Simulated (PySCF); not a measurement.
# C5H9BO2: runs on many settings, part 3 of 3

PySCF 2.14.0. Atoms count from 0.

### 8 What came out

The summary covers parts 1 to 3.

| quantity | value |
| --- | --- |
| largest coupling of the table (PBE0/pcSseg-1) | 1J(C,H) C4–H16, 164.4 Hz |
| range of J(C4,H16), mean over like pairs | 160.7 to 168.5 Hz |
| property runs in this session | 5, of which 1 failed and 0 gave unsound results |

In words: Single values in the summary come from the first sound run of each kind (PBE0/pcSseg-1), which need not be the best level. Of the pairs tabulated at PBE0/pcSseg-1, C4–H16 couples most strongly (164.4 Hz; Fermi contact 163.5 Hz). Couplings across rotatable bonds belong to this one conformer; where others are populated, the observed values are averages. The coupling C4–H16, as a mean over pairs of its kind, runs from 160.7 Hz (PBE/pcSseg-1) to 168.5 Hz (PBE0/6-31++G**). Couplings from bases without tight functions are rough.

Cost: 4 of the runs behind this (PySCF; inputs of 17 atoms) took 17 to 47 s of wall time each, on one thread of Arm Neoverse V1. The hosts were shared with other jobs, which can slow a run.
